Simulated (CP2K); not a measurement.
# InPH4O (SMILES O[PH][InH2]): PM6

Aim: the energy change on altering one bond length of InPH4O at PM6, from 2 runs. 

Program for the calculation: CP2K 2026.2.

2 further runs of the same task are left out: 2 set aside as unsound or not needed. Runs told in other sessions of the task aren't counted.

**1. The system as given**

InPH4O: 7 atoms, total charge 0, spin state singlet. As SMILES, `O[PH][InH2]`. The coordinates come from a PBE0-D4/def2-TZVP relaxation. This is one conformer, not always the lowest.

Bond lengths: O1–P2 1.670 Å, P2–In3 2.503 Å, O1–H4 0.960 Å, P2–H5 1.430 Å, In3–H6 1.723 Å, In3–H7 1.728 Å. Angles: O1–P2–In3 100.9°, O1–P2–H5 100.1°, In3–P2–H5 92.3°, P2–O1–H4 109.0°, P2–In3–H6 120.5°, P2–In3–H7 117.4°, H6–In3–H7 122.0°.

**2. A single-point energy at PM6**

molecule.xyz reads:

```xyz
7

O     -1.844500     0.146900     0.079200
P     -0.622800    -0.370000    -0.935500
In     1.396900     0.365900     0.345900
H     -2.634300     0.311800    -0.441900
H     -0.483700    -1.722100    -0.492200
H      1.278200     1.623200     1.518000
H      2.910100    -0.355700    -0.073500
```

run.inp reads:

```
&GLOBAL
   PROJECT_NAME run
   RUN_TYPE ENERGY
   PRINT_LEVEL MEDIUM
&END GLOBAL
&FORCE_EVAL
   METHOD Quickstep
   &DFT
      &QS
         METHOD PM6
         EPS_DEFAULT 1.0E-10
         &SE
            &COULOMB
               CUTOFF [angstrom] 50
               RC_RANGE [angstrom] 0
            &END COULOMB
            &EXCHANGE
               CUTOFF [angstrom] 50
               RC_RANGE [angstrom] 0
            &END EXCHANGE
         &END SE
      &END QS
      &POISSON
         PERIODIC NONE
         POISSON_SOLVER ANALYTIC
      &END POISSON
      &SCF
         SCF_GUESS ATOMIC
         EPS_SCF 1.0E-07
         MAX_SCF 100
         ADDED_MOS 2
         &DIAGONALIZATION
            ALGORITHM STANDARD
         &END DIAGONALIZATION
         &MIXING
            METHOD DIRECT_P_MIXING
            ALPHA 0.4
         &END MIXING
      &END SCF
      &PRINT
         &MOMENTS
            PERIODIC F
            REFERENCE COM
            MAX_MOMENT 1
         &END MOMENTS
         &MO ON
            ENERGIES T
            OCCUPATION_NUMBERS T
            NDIGITS 6
            &EACH
               QS_SCF 0
            &END EACH
            ADD_LAST NUMERIC
         &END MO
         &HIRSHFELD OFF
         &END HIRSHFELD
      &END PRINT
   &END DFT
   &SUBSYS
      &CELL
         ABC 17.5 15.3 14.5
         PERIODIC NONE
      &END CELL
      &TOPOLOGY
         COORD_FILE_NAME molecule.xyz
         COORD_FILE_FORMAT XYZ
         &CENTER_COORDINATES
         &END CENTER_COORDINATES
      &END TOPOLOGY
   &END SUBSYS
&END FORCE_EVAL
```

Command:

```console
OMP_NUM_THREADS=1 cp2k.psmp run.inp > run.out
```

The log of the run:

```text
CP2K| version string:                                       CP2K version 2026.2
[...]
 GLOBAL| Method name                                                        CP2K
[...]
 GLOBAL| Run type                                                         ENERGY
[...]
                             - Atoms:                                          7
[...]
                             - Spherical basis functions:                     21
[...]
 Number of electrons:                                                         18
[...]
     1 P_Mix/Diag. 0.40E+00    0.0     0.85125617       -16.2284172511 -1.62E+01
[...]
    22 DIIS/Diag.  0.50E-07    0.0     0.00000006       -20.0207114611 -3.55E-14
  *** SCF run converged in    22 steps ***
  Core-core repulsion energy [eV]:                            688.37532036441132
  Core Hamiltonian energy [eV]:                              -891.16282507105029
  Two-electron integral energy [eV]:                         -684.00751988515970
  Electronic energy [eV]:                                   -1233.16658501363008
  Total energy [eV]:                                         -544.79126464921876
  Atomic reference energy [eV]:                               541.80172894440091
  Heat of formation [kcal/mol]:                               -68.94033657825203
[...]
 SE_DIPOLE| Moment [Debye]         -0.81415971       0.59561222       0.01425186
 SE_DIPOLE| Derivative [a.u.]       0.00000000       0.00000000       0.00000000
 ENERGY| Total FORCE_EVAL ( QS ) energy [hartree]            -20.020711461095246
[...]
```

It took 0.22 s on 1 thread of Arm Neoverse V2, shared host.

**3. The distorted shape**

molecule.xyz reads:

```xyz
7

O     -1.725990     0.122157     0.157391
P     -0.504290    -0.394743    -0.857309
In     1.515410     0.341157     0.424091
H     -2.634300     0.311800    -0.441900
H     -0.365190    -1.746843    -0.414009
H      1.396710     1.598457     1.596191
H      3.028610    -0.380443     0.004691
```

qs.inp reads:

```
&GLOBAL
 PROJECT_NAME qs
 RUN_TYPE ENERGY
 PRINT_LEVEL MEDIUM
&END GLOBAL
&FORCE_EVAL
 METHOD Quickstep
 &DFT
  &QS
   METHOD PM6
   EPS_DEFAULT 1.0E-10
   &SE
    &COULOMB
     CUTOFF [angstrom] 50
     RC_RANGE [angstrom] 0
    &END COULOMB
    &EXCHANGE
     CUTOFF [angstrom] 50
     RC_RANGE [angstrom] 0
    &END EXCHANGE
   &END SE
  &END QS
  ! cluster boundary conditions
  &POISSON
   PERIODIC NONE
   POISSON_SOLVER ANALYTIC
  &END POISSON
  &SCF
   SCF_GUESS ATOMIC
   EPS_SCF 1.0E-07
   MAX_SCF 100
   ADDED_MOS 2
   &DIAGONALIZATION
    ALGORITHM STANDARD
   &END DIAGONALIZATION
   &MIXING
    METHOD DIRECT_P_MIXING
    ALPHA 0.4
   &END MIXING
  &END SCF
  ! extra output
  &PRINT
   &MOMENTS
    PERIODIC F
    REFERENCE COM
    MAX_MOMENT 1
   &END MOMENTS
   &MO ON
    ENERGIES T
    OCCUPATION_NUMBERS T
    NDIGITS 6
    &EACH
     QS_SCF 0
    &END EACH
    ADD_LAST NUMERIC
   &END MO
   &HIRSHFELD OFF
   &END HIRSHFELD
  &END PRINT
 &END DFT
 ! structure
 &SUBSYS
  ! vacuum box
  &CELL
   ABC 17.7 15.3 14.5
   PERIODIC NONE
  &END CELL
  &TOPOLOGY
   COORD_FILE_NAME molecule.xyz
   COORD_FILE_FORMAT XYZ
   &CENTER_COORDINATES
   &END CENTER_COORDINATES
  &END TOPOLOGY
 &END SUBSYS
&END FORCE_EVAL
```

Command:

```console
OMP_NUM_THREADS=1 cp2k.psmp qs.inp > qs.out
```

The log of the run:

```text
CP2K| version string:                                       CP2K version 2026.2
[...]
 GLOBAL| Method name                                                        CP2K
[...]
 GLOBAL| Run type                                                         ENERGY
[...]
                             - Atoms:                                          7
[...]
                             - Spherical basis functions:                     21
[...]
 Number of electrons:                                                         18
[...]
     1 P_Mix/Diag. 0.40E+00    0.0     0.85133036       -16.3279336527 -1.63E+01
[...]
    22 DIIS/Diag.  0.48E-07    0.0     0.00000006       -20.0178179242 -3.91E-14
  *** SCF run converged in    22 steps ***
  Core-core repulsion energy [eV]:                            680.61133663274984
  Core Hamiltonian energy [eV]:                              -889.62681570874167
  Two-electron integral energy [eV]:                         -671.39409685897829
  Electronic energy [eV]:                                   -1225.32386413823065
  Total energy [eV]:                                         -544.71252750548103
  Atomic reference energy [eV]:                               541.80172894440091
  Heat of formation [kcal/mol]:                               -67.12461476508057
[...]
 SE_DIPOLE| Moment [Debye]         -0.44387778       0.50334617       0.09443201
 SE_DIPOLE| Derivative [a.u.]       0.00000000       0.00000000       0.00000000
 ENERGY| Total FORCE_EVAL ( QS ) energy [hartree]            -20.017817924178754
[...]
```

Wall time 0.24 s (1 thread of Arm Neoverse V2, shared host).

**4. Outcome**

Level: PM6.

| quantity | value |
| --- | --- |
| first shape: total energy | -20.02071 Eh |
| first shape: dipole moment | 1.01 D |
| first shape: HOMO energy | -9.35 eV |
| first shape: LUMO energy | 1.59 eV |
| first shape: HOMO–LUMO gap | 10.94 eV |
| first shape: heat of formation | -68.9 kcal/mol |
| distorted shape: total energy | -20.01782 Eh |
| distorted shape: dipole moment | 0.68 D |
| distorted shape: HOMO energy | -9.27 eV |
| distorted shape: LUMO energy | 1.54 eV |
| distorted shape: HOMO–LUMO gap | 10.81 eV |
| distorted shape: heat of formation | -67.1 kcal/mol |
| energy change with the O1–H4 bond stretched from 0.960 to 1.105 Å | 0.079 eV |

In words: With the O1–H4 bond stretched from 0.960 to 1.105 Å the energy rises by 0.08 eV (7.6 kJ/mol). The first shape isn't relaxed at this level, so the change isn't measured from a minimum.
